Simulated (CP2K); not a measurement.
# CH4FSSi− (SMILES CS[SiH-]F): GFN1-xTB

What is the vertical singlet–triplet gap of CH4FSSi− at GFN1-xTB? 

The calculation is run with CP2K 2026.2.

2 further runs of the same task are left out: 1 that didn't finish, 1 set aside as unsound or not needed.

## 1. The system as given

CH4FSSi−: 8 atoms, total charge -1, spin state singlet. As SMILES, `CS[SiH-]F`. The shape is that of a GFN2-xTB optimisation. This is one conformer, not always the lowest.

Bond lengths: C1–S2 1.808 Å, S2–Si3 2.249 Å, Si3–F4 1.695 Å, C1–H5 1.091 Å, C1–H6 1.091 Å, C1–H7 1.091 Å, Si3–H8 1.485 Å. Angles: C1–S2–Si3 93.8°, S2–Si3–F4 101.2°, S2–C1–H5 109.4°, S2–C1–H6 109.6°, S2–C1–H7 108.9°, S2–Si3–H8 94.1°, F4–Si3–H8 94.6°, H5–C1–H6 109.1°, H5–C1–H7 109.4°, H6–C1–H7 110.4°.

## 2. Energy and forces at GFN1-xTB

File calc.inp:

```
&GLOBAL
  PROJECT_NAME calc
  RUN_TYPE ENERGY_FORCE
  PRINT_LEVEL MEDIUM
&END

&FORCE_EVAL
  METHOD QS
  &DFT
    CHARGE -1
    MULTIPLICITY 1
    &QS
      METHOD XTB
      EPS_DEFAULT 1.0E-10
      &XTB
        GFN_TYPE 1
        CHECK_ATOMIC_CHARGES F
      &END
    &END
    ! no periodic images
    &POISSON
      PERIODIC NONE
      POISSON_SOLVER ANALYTIC
    &END
    ! SCF settings
    &SCF
      SCF_GUESS ATOMIC
      EPS_SCF 1.0E-07
      MAX_SCF 80
      &DIAGONALIZATION
        ALGORITHM STANDARD
      &END
      &MIXING
        METHOD BROYDEN_MIXING
        ALPHA 0.2
        NBUFFER 8
      &END
    &END
    ! extra output
    &PRINT
      &MOMENTS
        PERIODIC F
        REFERENCE COM
        MAX_MOMENT 1
      &END
      &MO ON
        ENERGIES T
        OCCUPATION_NUMBERS T
        NDIGITS 6
        &EACH
          QS_SCF 0
        &END
        ADD_LAST NUMERIC
      &END
      &HIRSHFELD OFF
      &END
    &END
  &END
  ! structure
  &SUBSYS
    ! vacuum box
    &CELL
      ABC [angstrom] 15.1 16 14.9
      PERIODIC NONE
    &END
    &COORD
      UNIT bohr
      C      1.3963753     1.9808865    -0.8069697
      S      1.0525963     0.1114371     2.0313233
      Si    -2.5464437    -1.7327655     0.7233872
      F     -1.4025925    -4.2311157    -0.9209391
      H      1.8728320     0.7465930    -2.3879146
      H     -0.3773783     2.9496168    -1.2161144
      H      2.9128805     3.3488026    -0.5263265
      H     -2.9082696    -3.1734738     3.1035350
    &END
    &TOPOLOGY
      &CENTER_COORDINATES
      &END
    &END
  &END
  ! extra output
  &PRINT
    &FORCES ON
    &END
  &END
&END
```

Started as:

```
$ OMP_NUM_THREADS=1 cp2k.psmp calc.inp > calc.out
```

What it wrote:

```text
CP2K| version string:                                       CP2K version 2026.2
[...]
 GLOBAL| Method name                                                        CP2K
[...]
 GLOBAL| Run type                                                   ENERGY_FORCE
[...]
                             - Atoms:                                          8
[...]
                             - Spherical basis functions:                     34
[...]
 Number of electrons:                                                         26
[...]
     1 NoMix/Diag. 0.20E+00    0.0     0.36327710       -15.1663793597 -1.52E+01
[...]
    29 Broy./Diag. 0.20E+00    0.0     0.00000009       -15.2316349968  1.19E-07
  *** SCF run converged in    29 steps ***
[...]
 TB_DIPOLE| Moment [Debye]          1.79563446       2.47669913      -0.19907567
 TB_DIPOLE| Derivative [a.u.]       0.00000000       0.00000000       0.00000000
[...]
 ENERGY| Total FORCE_EVAL ( QS ) energy [hartree]            -15.231635062360535
 FORCES| Atomic forces [hartree/bohr]
 FORCES|   Atom     x               y               z               |f|
 FORCES|      1  2.34088235E-03  2.21624984E-03 -4.48580600E-03   5.52394325E-03
 FORCES|      2 -1.72439723E-02 -1.25455034E-02  1.97237370E-03   2.14157534E-02
 FORCES|      3  1.35103283E-02 -5.21973182E-03  5.92302458E-03   1.56479005E-02
 FORCES|      4 -4.42865939E-03  5.67021057E-03  5.09300482E-03   8.81493108E-03
 FORCES|      5  7.14038629E-04  3.33303803E-03 -1.53024626E-03   3.73639496E-03
 FORCES|      6  2.26745243E-03  2.24253282E-03 -2.52573536E-03   4.06812403E-03
 FORCES|      7 -3.91287454E-04  9.60436640E-04 -3.26256339E-04   1.08719254E-03
 FORCES|      8  3.23121742E-03  3.34276735E-03 -4.12035914E-03   6.21226360E-03
 FORCES| Sum    -3.94215910E-16  1.56125113E-16  1.31838984E-16
 FORCES| Total atomic force                                       4.44030125E-16
[...]
```

Run time: 1 s. Hardware: 1 thread of Intel Xeon 6975P-C (Granite Rapids), shared host; peak memory 0.19 GiB.

## 3. The triplet, same level

File run.inp:

```
&GLOBAL
  PROJECT_NAME run
  RUN_TYPE ENERGY_FORCE
  PRINT_LEVEL MEDIUM
&END GLOBAL
&FORCE_EVAL
  METHOD QUICKSTEP
  &DFT
    CHARGE -1
    MULTIPLICITY 3
    UNRESTRICTED_KOHN_SHAM T
    &QS
      METHOD XTB
      EPS_DEFAULT 1.0E-10
      &XTB
        GFN_TYPE 1
        CHECK_ATOMIC_CHARGES F
      &END XTB
    &END QS
    # no periodic images
    &POISSON
      PERIODIC NONE
      POISSON_SOLVER ANALYTIC
    &END POISSON
    &SCF
      SCF_GUESS ATOMIC
      EPS_SCF 1.0E-07
      MAX_SCF 50
      &OT
        MINIMIZER DIIS
        PRECONDITIONER FULL_ALL
      &END OT
      &OUTER_SCF
        EPS_SCF 1.0E-07
        MAX_SCF 8
      &END OUTER_SCF
    &END SCF
    # extra output
    &PRINT
      &MOMENTS
        PERIODIC F
        REFERENCE COM
        MAX_MOMENT 1
      &END MOMENTS
      &MO_CUBES
        NLUMO 1
        NHOMO -1
        WRITE_CUBE F
      &END MO_CUBES
      &HIRSHFELD OFF
      &END HIRSHFELD
    &END PRINT
  &END DFT
  &SUBSYS
    &CELL
      ABC 15.1 16 14.9
      PERIODIC NONE
    &END CELL
    &COORD
      UNIT bohr
      C      1.3963753     1.9808865    -0.8069697
      S      1.0525963     0.1114371     2.0313233
      Si    -2.5464437    -1.7327655     0.7233872
      F     -1.4025925    -4.2311157    -0.9209391
      H      1.8728320     0.7465930    -2.3879146
      H     -0.3773783     2.9496168    -1.2161144
      H      2.9128805     3.3488026    -0.5263265
      H     -2.9082696    -3.1734738     3.1035350
    &END COORD
    &TOPOLOGY
      &CENTER_COORDINATES
      &END CENTER_COORDINATES
    &END TOPOLOGY
  &END SUBSYS
  # extra output
  &PRINT
    &FORCES ON
    &END FORCES
  &END PRINT
&END FORCE_EVAL
```

Started as:

```
$ OMP_NUM_THREADS=1 cp2k.psmp -i run.inp -o run.out
```

What it wrote:

```text
CP2K| version string:                                       CP2K version 2026.2
[...]
 GLOBAL| Method name                                                        CP2K
[...]
 GLOBAL| Run type                                                   ENERGY_FORCE
[...]
                             - Atoms:                                          8
[...]
                             - Spherical basis functions:                     34
[...]
 Number of electrons:                                                         14
[...]
     1 OT DIIS     0.15E+00    0.0     0.03609825       -14.9898156434 -1.50E+01
[...]
    22 OT DIIS     0.15E+00    0.0     0.00000009       -15.0841293872 -6.69E-12
  *** SCF run converged in    22 steps ***
[...]
 TB_DIPOLE| Moment [Debye]          0.04880082       0.83586633       0.55613412
 TB_DIPOLE| Derivative [a.u.]       0.00000000       0.00000000       0.00000000
[...]
 ENERGY| Total FORCE_EVAL ( QS ) energy [hartree]            -15.084129387219386
 FORCES| Atomic forces [hartree/bohr]
 FORCES|   Atom     x               y               z               |f|
 FORCES|      1  7.45417515E-03  7.39369261E-03 -1.30296707E-02   1.67333122E-02
 FORCES|      2 -4.70711952E-03 -4.34596658E-03  1.72248516E-02   1.83777015E-02
 FORCES|      3  5.96627470E-03 -1.28371387E-02 -2.88015619E-03   1.44458944E-02
 FORCES|      4 -9.04978152E-03  3.80868651E-03  7.85813395E-04   9.84998178E-03
 FORCES|      5 -5.47469074E-04  4.22561475E-03 -1.32679158E-03   4.46272544E-03
 FORCES|      6  1.25965718E-03  1.80837257E-03 -3.54968792E-03   4.17818523E-03
 FORCES|      7 -7.49583997E-04  2.26882362E-04  2.49526903E-04   8.21958302E-04
 FORCES|      8  3.73847081E-04 -2.80143495E-04  2.52611455E-03   2.56894857E-03
 FORCES| Sum     7.52002627E-16  2.70454232E-16  8.02309608E-17
 FORCES| Total atomic force                                       8.03175230E-16
[...]
```

It took 1.2 s on 1 thread of Intel Xeon 6975P-C (Granite Rapids), shared host; peak memory 0.19 GiB.

## 4. What came out

At GFN1-xTB:

| quantity | value |
| --- | --- |
| singlet: total energy | -15.23164 Eh |
| singlet: HOMO energy | -4.09 eV |
| singlet: dispersion energy | -7.02 kJ/mol |
| singlet: largest force on an atom | 1.101 eV/Å |
| triplet: total energy | -15.08413 Eh |
| triplet: HOMO energy (highest over α and β) | 0.15 eV |
| triplet: dispersion energy | -7.02 kJ/mol |
| triplet: largest force on an atom | 0.945 eV/Å |
| vertical energy of the triplet above the singlet | 4.014 eV |

What this shows: The method runs without spin polarisation, so open shells lack the exchange term that lowers high spin: such gaps come out too high and can have the wrong sign. The largest force (singlet) is 1.10 eV/Å: the shape isn't a stationary point for this species at this level. At this shape the triplet lies 4.01 eV (93 kcal/mol) above the singlet. For an anion a state so high probably lies above electron detachment. The HOMO (triplet) lies at positive energy, 0.15 eV: the electron is unbound at this level or held by a compact basis; values depend on the basis.
